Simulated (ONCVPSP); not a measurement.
# Cu: generating and testing an ONCV potential

Task: generate the file, and judge it by its errors in other configurations, its logarithmic derivatives, its ghosts and its cutoff.

Method: ONCVPSP 4.0.1.1 (patched build), PBEsol, scalar-relativistic.

**1. Settings**

Typed settings, in words:

* element: copper (Cu, Z = 29)
* type: optimised norm-conserving Vanderbilt (ONCV)
* frozen core: [Ne]
* valence charge: 19
* reference configuration: 3s2 3p6 3d10 4s1
* partial waves: 3s+4s: rc 1.05 bohr, ncon 3, nbas 8, qcut 13.6 1/bohr, 2 projectors; 3p: rc 0.90 bohr, ncon 5, nbas 10, qcut 17.7 1/bohr, 1 projector; 3d: rc 1.40 bohr, ncon 4, nbas 8, qcut 10.7 1/bohr, 3 projectors, debl 2.7 Ha
* local potential: polynomial inside 0.85 bohr (lpopt 5, dvloc0 4 Ha)
* core correction: polynomial model core, fcfact 0.75

The nodes and maxima of the atom's own shells, from an earlier all-electron run, set the scale for the radii.

All-electron outer shells of the reference configuration (PBEsol, scalar-relativistic, ld1.x):

| shell | level (eV) | outermost node (bohr) | outermost maximum (bohr) |
| --- | --- | --- | --- |
| 2p | -916.42 | – | 0.16 |
| 3s | -114.40 | 0.29 | 0.61 |
| 3p | -72.00 | 0.26 | 0.62 |
| 3d | -5.06 | – | 0.60 |
| 4s | -4.61 | 0.89 | 2.27 |
| 4p | -0.64 | 0.98 | 3.56 |

**2. The generation run**

Cu.dat reads:

```
# ATOM AND REFERENCE CONFIGURATION
# atsym  z   nc   nv     iexc    psfile
  Cu 29.00    3    4  -116133      upf
#
#   n    l    f
    1    0    2.00
    2    0    2.00
    2    1    6.00
    3    0    2.00
    3    1    6.00
    3    2   10.00
    4    0    1.00
#
# PSEUDOPOTENTIAL AND OPTIMIZATION
# lmax
    2
#
#   l,   rc,      ep,       ncon, nbas, qcut
    0    1.05    0.00    3    8   13.60
    1    0.90    0.00    5   10   17.70
    2    1.40    0.00    4    8   10.70
#
# LOCAL POTENTIAL
# lloc, lpopt,  rc(5),   dvloc0
    4    5    0.85    4.00
#
# VANDERBILT-KLEINMAN-BYLANDER PROJECTORs
# l, nproj, debl
    0    2    1.60
    1    1    1.00
    2    3    2.70
#
# MODEL CORE CHARGE
# icmod, fcfact, rcfact
    1    0.75    0.00
#
# LOG DERIVATIVE ANALYSIS
# epsh1, epsh2, depsh
   -6.00    5.00    0.04
#
# OUTPUT GRID
# rlmax, drl
    6.00    0.01
#
# TEST CONFIGURATIONS
# ncnf
    4
# nvcnf
#   n    l    f
    4
    3    0    2.00
    3    1    6.00
    3    2   10.00
    4    0    0.00
#
    4
    3    0    2.00
    3    1    6.00
    3    2    9.00
    4    0    0.00
#
    4
    3    0    2.00
    3    1    6.00
    3    2    8.00
    4    0    0.00
#
    5
    3    0    2.00
    3    1    6.00
    3    2    9.00
    4    0    1.00
    4    1    1.00
#
```

On the command line:

```bash
$ oncvpsp.x < Cu.dat > Cu.out
```

Output in Cu.out (without the consistency checks and plot data):

```text
ONCVPSP  (Optimized Norm-Conservinng Vanderbilt PSeudopotential)
scalar-relativistic version 4.0.1.1, modified

#   n    l    f        energy (Ha)
    1    0    2.00    -3.2497347E+02
    2    0    2.00    -3.9007500E+01
    2    1    6.00    -3.3677990E+01
    3    0    2.00    -4.2042910E+00
    3    1    6.00    -2.6459231E+00
    3    2   10.00    -1.8594224E-01
    4    0    1.00    -1.6936025E-01

Reference configufation results
  iterations    41
  all-electron total energy (Ha)   -1.65349048D+03

Begin loop to  construct optimized pseudo wave functions
and semi-local pseudopoentials for all angular momenta

Calculating optimized projector #   1

 for l=   0

    Fraction of norm inside rc  0.891121
    Optimizing pswf for qcut=  13.62 a_B^-1,  ecut=  92.70 Ha
    Residual kinetic energy error=  1.04D-07 Ha

    Energy error per electron        Cutoff
         Ha          eV             Ha
         0.01000     0.27211       45.80
         0.00100     0.02721       59.05
         0.00010     0.00272       69.59
         0.00001     0.00027       78.53

Calculating optimized projector #   2

 for l=   0

    Fraction of norm inside rc  0.023741
    Optimizing pswf for qcut=  13.62 a_B^-1,  ecut=  92.70 Ha
    Residual kinetic energy error=  1.50D-08 Ha

    Energy error per electron        Cutoff
         Ha          eV             Ha
         0.01000     0.27211       27.55
         0.00100     0.02721       46.35
         0.00010     0.00272       60.65
         0.00001     0.00027       71.52

Calculating optimized projector #   1

 for l=   1

    Fraction of norm inside rc  0.731376
    Optimizing pswf for qcut=  17.72 a_B^-1,  ecut= 157.03 Ha
    Residual kinetic energy error=  2.47D-07 Ha

    Energy error per electron        Cutoff
         Ha          eV             Ha
         0.01000     0.27211       61.23
         0.00100     0.02721       95.33
         0.00010     0.00272      117.48
         0.00001     0.00027      134.14

   Wellstate for l =  2  n =  5
     eigenvalue =   2.5141
     asymptotic potential =   3.0141
     half-point radius =  3.1843

   Wellstate for l =  2  n =  6
     eigenvalue =   5.2141
     asymptotic potential =   5.7141
     half-point radius =  2.9626

Calculating optimized projector #   1

 for l=   2

    Fraction of norm inside rc  0.784497
    Optimizing pswf for qcut=  10.70 a_B^-1,  ecut=  57.20 Ha
    Residual kinetic energy error=  3.43D-05 Ha

    Energy error per electron        Cutoff
         Ha          eV             Ha
         0.01000     0.27211       41.53
         0.00100     0.02721       48.32
         0.00010     0.00272       53.86
         0.00001     0.00027      123.46

Calculating optimized projector #   2

 for l=   2

    Fraction of norm inside rc  0.097838
    Optimizing pswf for qcut=  10.70 a_B^-1,  ecut=  57.20 Ha
    Residual kinetic energy error=  1.03D-04 Ha

    Energy error per electron        Cutoff
         Ha          eV             Ha
         0.01000     0.27211       41.99
         0.00100     0.02721       50.13
         0.00010     0.00272       58.29
         0.00001     0.00027      138.69

Calculating optimized projector #   3

 for l=   2

    Fraction of norm inside rc  0.117065
    Optimizing pswf for qcut=  10.70 a_B^-1,  ecut=  57.20 Ha
    Residual kinetic energy error=  5.94D-04 Ha

    Energy error per electron        Cutoff
         Ha          eV             Ha
         0.01000     0.27211       47.06
         0.00100     0.02721       55.63
         0.00010     0.00272       77.91
         0.00001     0.00027      134.25

Construct Vanderbilt / Kleinmman-Bylander projectors

B matrix Hermiticity error, ll=   0
   1   2    4.3386E-04

  Orthonormal projector coefficients  2.1029E+01  1.4515E+00

B matrix Hermiticity error, ll=   2
   1   2   -2.7552E-04
   1   3    3.9251E-04
   2   3    1.6307E-04

  Orthonormal projector coefficients -1.2503E+01 -6.8744E+00 -2.0773E+00

Model core correction analysis
  based on d2Exc/dn_idn_j

d2excae - all-electron derivatives

   -4.237278D-02   -3.936016D-02   -2.717400D-02   -1.216006D-03
   -3.938467D-02   -3.777177D-02   -2.654533D-02   -1.175037D-03
   -2.735256D-02   -2.674551D-02   -2.190236D-02   -1.021525D-03
   -1.432194D-03   -1.473684D-03   -1.432165D-03   -1.866709D-04

d2excps - pseudofunction derivatives with no core correction

   -4.665658D-02   -4.253923D-02   -2.813294D-02   -1.563990D-03
   -4.256413D-02   -4.039348D-02   -2.790539D-02   -1.416261D-03
   -2.831140D-02   -2.810553D-02   -2.291249D-02   -9.453800D-04
   -1.780104D-03   -1.714944D-03   -1.355924D-03   -2.031556D-04

rms 2nd derivative error    1.809160E-03

Polynomial model core charge

d2excps - pseudofunction derivatives with core correction

   -4.047087D-02   -3.897690D-02   -2.739417D-02   -1.237260D-03
   -3.900129D-02   -3.787492D-02   -2.728601D-02   -1.231078D-03
   -2.757252D-02   -2.748612D-02   -2.273810D-02   -9.071821D-04
   -1.453390D-03   -1.529749D-03   -1.317726D-03   -1.859357D-04

rms 2nd derivative error    6.045408E-04

Pseudoatom total energy -190.987228

Diagnostic tests using Vanderbilt-Kleinman-Bylander pseudopotentials
  1 or more projectors used as specified by nproj input data

   l    rcore       rmatch      e in        delta e   norm test  slope test

   0   1.0520890   1.0840327  -4.2042910   0.0000806   1.0001469   1.0001629
   0   1.0520890   1.0840327  -0.1693602   0.0000134   1.0001587   1.0000827

   1   0.9005441   0.9278866  -2.6459231  -0.0000578   0.9999896   1.0000325

   2   1.4020244   1.4445929  -0.1859422  -0.0000039   1.0001380   1.0001437
   2   1.4020244   1.4445929   2.5140578   0.0000553   1.0002563   1.0002563
   2   1.4020244   1.4445929   5.2140577   0.0000905   1.0003554   1.0003554

 Testing for bound ghosts
   n   l    E NL Schr. Eq   E Basis Diag.   E Cutoff

   1   0       -4.204210       -4.204191    237.97
   2   0       -0.169347        0.190530    237.97

   2   1       -2.645981       -2.644679    487.23

   3   2       -0.185946       -0.181837    225.55

 Testing for highly-localized positive-energy ghosts
       l    <radius>/rc     E Basis Diag.   E Cutoff

Test configuration 0

   n   l     f        eae           eps        diff
   1   0  2.0000 -324.97347039
   2   0  2.0000  -39.00749990
   2   1  6.0000  -33.67798976
   3   0  2.0000   -4.20429104   -4.20421039    8.06D-05
   3   1  6.0000   -2.64592314   -2.64598096   -5.78D-05
   3   2 10.0000   -0.18594224   -0.18594612   -3.88D-06
   4   0  1.0000   -0.16936025   -0.16934681    1.34D-05

    Total energies and differences
      AE_ref= -1.65349048D+03  AE_tst= -1.65349048D+03  dif=  0.00D+00
      PS_ref= -1.90987228D+02  PS_tst= -1.90987228D+02  dif=  7.33D-12
      PSP excitation error= -7.33D-12

Test configuration 1

   n   l     f        eae           eps        diff
   1   0  2.0000 -325.28907822
   2   0  2.0000  -39.31314948
   2   1  6.0000  -33.98450218
   3   0  2.0000   -4.51954537   -4.51899833    5.47D-04
   3   1  6.0000   -2.96243084   -2.96180300    6.28D-04
   3   2 10.0000   -0.50135177   -0.50162776   -2.76D-04

    Total energies and differences
      AE_ref= -1.65349048D+03  AE_tst= -1.65319260D+03  dif=  2.98D-01
      PS_ref= -1.90987228D+02  PS_tst= -1.90689579D+02  dif=  2.98D-01
      PSP excitation error=  2.28D-04

Test configuration 2

   n   l     f        eae           eps        diff
   1   0  2.0000 -325.91458699
   2   0  2.0000  -39.95090070
   2   1  6.0000  -34.62084051
   3   0  2.0000   -5.14282741   -5.14223174    5.96D-04
   3   1  6.0000   -3.58067272   -3.58035224    3.20D-04
   3   2  9.0000   -1.08797326   -1.08723310    7.40D-04

    Total energies and differences
      AE_ref= -1.65349048D+03  AE_tst= -1.65240935D+03  dif=  1.08D+00
      PS_ref= -1.90987228D+02  PS_tst= -1.89906228D+02  dif=  1.08D+00
      PSP excitation error=  1.33D-04

Test configuration 3

psatom: WARNING lschvkbb convergence error n,l,iter=   3   2   3
ea(ii),et,emin,emax -1.859461E-01 -2.045407E-01 -2.045407E-01 -2.045407E-01
run_config: WARNING for fully non-local PS atom, stg. 1
 WARNING no output for configuration 4

Test configuration 4

   n   l     f        eae           eps        diff
   1   0  2.0000 -325.24255303
   2   0  2.0000  -39.29375499
   2   1  6.0000  -33.96235990
   3   0  2.0000   -4.47626538   -4.47488258    1.38D-03
   3   1  6.0000   -2.91337700   -2.91262650    7.50D-04
   3   2  9.0000   -0.42641368   -0.42429201    2.12D-03
   4   0  1.0000   -0.26285469   -0.26293655   -8.19D-05
   4   1  1.0000   -0.07730706   -0.07746994   -1.63D-04

    Total energies and differences
      AE_ref= -1.65349048D+03  AE_tst= -1.65323819D+03  dif=  2.52D-01
      PS_ref= -1.90987228D+02  PS_tst= -1.90735890D+02  dif=  2.51D-01
      PSP excitation error=  9.45D-04
```

Run time: 3.9 s. Hardware: 1 thread of AMD EPYC 9R45, shared host.

Partial waves on a coarse radial grid (AE all-electron, PS pseudo):

```csv
r (bohr),3s AE,3s PS,3p AE,3p PS
0.070,-0.0312,0.1233,-0.4815,0.0357
0.140,-0.6703,0.2641,-0.6392,0.1415
0.210,-0.5612,0.4316,-0.3342,0.3106
0.280,-0.0649,0.6227,0.1366,0.5260
0.350,0.4747,0.8219,0.5772,0.7575
0.420,0.8987,1.0059,0.9081,0.9687
0.490,1.1674,1.1512,1.1166,1.1277
0.560,1.2969,1.2410,1.2199,1.2185
0.630,1.3204,1.2689,1.2428,1.2414
0.700,1.2727,1.2397,1.2106,1.2105
0.770,1.1824,1.1662,1.1437,1.1438
0.840,1.0701,1.0641,1.0571,1.0571
0.910,0.9500,0.9486,0.9616,0.9616
0.980,0.8314,0.8312,0.8643,0.8643
1.050,0.7196,0.7195,0.7697,0.7698
1.120,0.6174,0.6173,0.6806,0.6806
1.190,0.5260,0.5259,0.5984,0.5984
1.260,0.4457,0.4456,0.5238,0.5238
1.330,0.3759,0.3758,0.4567,0.4567
1.400,0.3159,0.3158,0.3971,0.3971
1.470,0.2646,0.2645,0.3444,0.3444
1.540,0.2210,0.2210,0.2981,0.2981
1.610,0.1842,0.1841,0.2575,0.2575
1.680,0.1532,0.1532,0.2221,0.2221
1.750,0.1272,0.1272,0.1914,0.1914
1.820,0.1055,0.1055,0.1647,0.1647
```

Densities times 4π (e/bohr³); a dash where the program caps the true core:

```csv
r (bohr),pseudo valence,true core,model core
0.070,7.971,–,808.5
0.210,24.65,748.3,478.9
0.350,53.12,79.42,79.32
0.490,68.96,6.648,6.648
0.630,59.41,0.5151,0.5151
0.770,38.16,0.03929,0.03929
0.910,20.45,0.003033,0.003033
1.050,10.27,0.0002374,0.0002374
1.190,5.383,1.887e-05,1.887e-05
1.330,3.074,1.563e-06,1.563e-06
1.470,1.874,1e-07,1e-07
1.610,1.2,0,0
1.750,0.8053,0,0
```

**3. The configuration tests of the same run**

1 test gave no usable energy difference (3s2 3p6 3d8 4s0).

The tests as a table, with energies relative to 3s2 3p6 3d10 4s1.

```csv
valence configuration,charge,ΔE all-electron (eV),error AE − PS (meV)
3s2 3p6 3d10 4s0,+1,8.106,+6.2
3s2 3p6 3d9 4s0,+2,29.419,+3.6
3s2 3p6 3d9 4s1 4p1,0,6.865,+26
```

**4. Logarithmic derivatives**

Taken from the files of the generation run. The phase is arctan(r·R′/R) of the radial function R, unwrapped, with energies in Ha. A pole is an energy at which the radial function vanishes at the test radius. The pseudo phase is shifted by a multiple of π to meet the all-electron one at the reference energy. Levels narrower than the energy grid can be missing from the poles. The last column is the largest difference on the grid between −0.5 and +0.5 Ha.

```tsv
channel	radius (bohr)	reference (Ha)	poles AE	poles PS	window around the reference with phases within 0.05 rad (Ha)	largest difference near zero (rad)
s	1.06	-0.17	-2.66	-2.66	the whole range	0.000
p	0.91	-2.65	0.95	0.91	the whole range	0.002
d	1.42	-0.19	0.42	0.42	the whole range	0.000
```

Phases (rad) along the scan:

```csv
E (Ha),p AE,p PS,d AE,d PS
-5.96,0.455,0.451,1.321,1.321
-5.40,0.178,0.173,1.306,1.306
-4.84,-0.171,-0.175,1.287,1.287
-4.28,-0.525,-0.528,1.264,1.264
-3.72,-0.816,-0.817,1.234,1.234
-3.16,-1.026,-1.026,1.194,1.194
-2.60,-1.175,-1.175,1.136,1.136
-2.04,-1.282,-1.282,1.043,1.043
-1.48,-1.363,-1.364,0.859,0.859
-0.92,-1.427,-1.427,0.338,0.338
-0.36,-1.478,-1.479,-0.880,-0.880
0.20,-1.522,-1.523,-1.461,-1.461
0.76,-1.559,-1.561,-1.694,-1.694
1.32,-1.593,-1.595,-1.863,-1.863
1.88,-1.624,-1.627,-2.058,-2.058
2.44,-1.653,-1.658,-2.377,-2.376
3.00,-1.681,-1.688,-2.975,-2.975
3.56,-1.710,-1.718,-3.692,-3.692
4.12,-1.739,-1.749,-4.110,-4.110
4.68,-1.769,-1.783,-4.321,-4.321
```

**5. Convergence and ghost test**

From the same output: the cutoffs (Ha) at which the residual kinetic energy of the hardest occupied pseudo-wave falls to 1 and 0.1 mHa per electron are 95 Ha and 117 Ha.

The program's own ghost test: no bound ghost flagged; no localised positive-energy state flagged.

Cutoff (Ha) at which the first wave of each channel reaches a given error (Ha per electron):

```csv
error,s,p,d
1.0e-02,45.8,61.2,41.5
3.2e-03,52.9,80.8,45.3
1.0e-03,59.0,95.3,48.3
3.2e-04,64.7,106.8,51.1
1.0e-04,69.6,117.5,53.9
3.2e-05,74.3,126.4,59.5
1.0e-05,78.5,134.1,123.5
```

**6. What came out**

| quantity | value |
| --- | --- |
| cutoffs for 1 and 0.1 mHa per electron, occupied waves | 95 Ha and 117 Ha |
| bound ghosts | none found |
| GHOST(+) flags | none at low energy |
| largest test error (AE − PS) | +26 meV, for 3s2 3p6 3d9 4s1 4p1 (1 test unsolved) |
| largest phase difference near zero energy, channels read | 0.002 rad |
| rms error of d²Exc/dn², without and with the model core | 1.81 and 0.60 mHa |

In words: By total energies transferability is fair where solved: the largest error is 26 meV on 6.9 eV, for 3s2 3p6 3d9 4s1 4p1. Of the tests 1 gave no usable energy difference, which is a warning in itself. It counts as very hard, with 95 Ha needed at the looser tolerance. At the looser tolerance the 3p wave is the slowest; 3s needs 59 Ha. It is free of bound ghosts as far as tested. Near zero energy the phases of the channels with partial waves agree within 0.002 rad. All of this concerns the isolated atom, not yet a solid.
